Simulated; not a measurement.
# SnO (tin(ii) oxide): levels of theory compared

We compute a comparison of 6 runs (BHLYP/STO-3G, r2SCAN/STO-3G, revPBE/STO-3G, wB97M-V/STO-3G, UMP2/STO-3G, UCCSD(T)/STO-3G) of SnO (tin(ii) oxide). 

The calculation is run with an electronic-structure code.

53 further runs of the same task are left out: 19 that didn't finish, 34 set aside as unsound or not needed.

## Step 1: The system as given

The species is SnO (2 atoms), meant as a singlet with charge 0. As SMILES, `[O]=[Sn]`. The Sn2–O1 distance was set to 3.635 Å, away from the relaxed value.

## Step 2: The energy at BHLYP/STO-3G (run 1)

Contents of in.yaml:

```yaml
crystal:
  periodic: [false, false, false]
  atoms:
    - {symbol: O, position_ang: [-0.000000, 0.000000, -1.824840]}
    - {symbol: Sn, position_ang: [0.000000, -0.000000, 1.810660]}
basis:
  gaussian: {orbitals: STO-3G}
accuracy: high
hamiltonian: {xc: {name: BHLYP}}
```

Launch:

```bash
$ dft run in.yaml --threads 1 --pin off --max-ram 3480MiB --events-out events.jsonl --progress --plain --runs-dir runs
```

The log of the run:

```text
Warning: RAYON_NUM_THREADS=1 ignored (pool sized by the plan → 1); use --threads N
Functional definition: BHLYP
  name "BHLYP"
  parameter a = 0.5
  exchange = (1 - a)*b88_x + a*exact_x
  correlation = lyp_c
529 factors; integrals over basis functions are off by at most 1.1e-8 eV
mean field evaluation 1: about -164302.4692 eV, gradient 1.4e1 eV
mean field evaluation 2: about -164145.8781 eV, gradient 1.3e1 eV
mean field evaluation 4: about -164300.4947 eV, gradient 1.5e1 eV
mean field evaluation 8: about -164335.8139 eV, gradient 5.8e0 eV
mean field evaluation 16: about -164336.3674 eV, gradient 5.7e-7 eV
mean field -164336.36735114 eV, -6039.2501089640 hartree, gradient 2.2e-8 eV, S^2 0.000000; 2 other end points of the search recorded, 0 dependent functions left out
reference -164336.36736830 eV, -6039.2501095944 hartree; 29, 29 occupied and 3, 3 virtual orbitals, 529 factors
Total energy: -164336.36736830 eV, -6039.2501095944 hartree
```

It took 1.5 s on 1 thread of Arm Neoverse V2, shared host; peak memory 0.1 GiB.

## Step 3: A single-point energy at r2SCAN/STO-3G (run 2)

Contents of job.yaml:

```yaml
crystal:
  periodic: [false, false, false]
  atoms:
    - symbol: O
      position_ang: [-0.000000, 0.000000, -1.824840]
    - symbol: Sn
      position_ang: [0.000000, -0.000000, 1.810660]
basis:
  gaussian: {orbitals: STO-3G}
hamiltonian: {xc: r2scan}
accuracy: high
```

Launch:

```bash
$ dft run job.yaml --threads 1 --pin off --max-ram 3480MiB --events-out events.jsonl --progress --plain --runs-dir runs
```

The log of the run, shortened:

```text
Warning: RAYON_NUM_THREADS=1 ignored (pool sized by the plan → 1); use --threads N
Functional definition: r2SCAN
  name "r2SCAN"
[...]
529 factors; integrals over basis functions are off by at most 1.1e-8 eV
[...]
mean field -164337.01145686 eV, -6039.2737794123 hartree, gradient 1.8e-8 eV, S^2 0.000000; 9 other end points of the search recorded, 0 dependent functions left out
reference -164337.01145716 eV, -6039.2737794233 hartree; 29, 29 occupied and 3, 3 virtual orbitals, 529 factors
Total energy: -164337.01145716 eV, -6039.2737794233 hartree
```

It took 13 s on 1 thread of Arm Neoverse V2, shared host; peak memory 0.12 GiB.

## Step 4: The energy at revPBE/STO-3G (run 3)

in.yaml: that of step 2 with these lines changed.

```diff
@@ -7,3 +7,3 @@
   gaussian: {orbitals: STO-3G}
+hamiltonian: {xc: {name: revPBE}}
 accuracy: high
-hamiltonian: {xc: {name: BHLYP}}
```

Launch:

```bash
$ dft run in.yaml --threads 1 --pin off --max-ram 3480MiB --events-out events.jsonl --progress --plain --runs-dir runs
```

The log of the run, shortened:

```text
Warning: RAYON_NUM_THREADS=1 ignored (pool sized by the plan → 1); use --threads N
Functional definition: revPBE
  name "revPBE"
[...]
529 factors; integrals over basis functions are off by at most 1.1e-8 eV
[...]
mean field -164323.87066187 eV, -6038.7908641038 hartree, gradient 1.5e-8 eV, S^2 0.000000; 10 other end points of the search recorded, 0 dependent functions left out
reference -164323.87066393 eV, -6038.7908641795 hartree; 29, 29 occupied and 3, 3 virtual orbitals, 529 factors
Total energy: -164323.87066393 eV, -6038.7908641795 hartree
```

It took 5.4 s on 1 thread of Arm Neoverse V2, shared host; peak memory 0.09 GiB.

Runs 4 to 5 aren't shown in full; the table further down has their settings and results.

## Step 5: The energy at UCCSD(T)/STO-3G (run 6)

Contents of molecule.yaml:

```yaml
crystal:
  periodic: [false, false, false]
  atoms:
    - {symbol: O, position_ang: [-0.000000, 0.000000, -1.824840]}
    - {symbol: Sn, position_ang: [0.000000, -0.000000, 1.810660]}
basis:
  gaussian:
    orbitals: STO-3G
scf:
  omitted_lower_state_checks: [cluster_reference, increment]
total_charge: 0
correlation:
  method: ccsd_t
  frozen_orbitals: {O: 1, Sn: 18}
magnetization:
  spin_polarized: true
accuracy: high
```

Launch:

```bash
$ dft run molecule.yaml --threads 1 --pin off --max-ram 3480MiB --events-out events.jsonl --progress --plain --runs-dir runs
```

The log of the run:

```text
Warning: RAYON_NUM_THREADS=1 ignored (pool sized by the plan → 1); use --threads N
[... 21 lines left out ...]
19 core orbitals not correlated: weight in the atoms' cores, before any rotation towards them, 1.000 or more for the frozen orbitals, at most 0.000 for the correlated occupied ones
[... 192 lines left out ...]
Total energy: -164275.82659876 eV, -6037.0252773497 hartree
Checks for a lower state left out: cluster_reference, increment
```

It took 5.1 s on 1 thread of Arm Neoverse V2, shared host; peak memory 0.11 GiB.

## Step 6: The series

| run | level | frozen core orbitals | energy (Eh) | wall time |
| --- | --- | --- | --- | --- |
| 1 | BHLYP/STO-3G | – | -6039.250110 | 1.5 s |
| 2 | r2SCAN/STO-3G | – | -6039.273779 | 13 s |
| 3 | revPBE/STO-3G | – | -6038.790864 | 5.4 s |
| 4 | wB97M-V/STO-3G | – | -6039.195924 | 17 s |
| 5 | UMP2/STO-3G | 19 | -6037.018880 | 4.2 s |
| 6 | UCCSD(T)/STO-3G | 19 | -6037.025277 | 5.1 s |

## Step 7: Results

| quantity | value |
| --- | --- |
| run 6: total energy | -6037.02528 Eh |
| run 6: correlation energy (19 core orbitals frozen) | -13.7 mEh |
| run 6: (T) correction | -0.02 mEh |
| run 6: ⟨S²⟩ of the reference determinant | 2.000 |
| run 6: T1 diagnostic | 0.001 |

**Reading.** Totals of different functionals can't be ranked against each other. In runs 1, 2, 3, 4, 5, 6 the basis is minimal, so the values are rough. In runs 1, 2, 3, 4 a closed-shell determinant meets a far-stretched bond, which it describes badly. In runs 1, 2, 3, 4, 5, 6 relativity is left out where basis or elements ask for it. Spin contamination of the reference: run 5 ⟨S²⟩ = 2.00, run 6 ⟨S²⟩ = 2.00. Where it is this large, the reference is a mixture of spin states, and values that rest on it are in doubt. All runs together took 46 s, the longest 17 s.
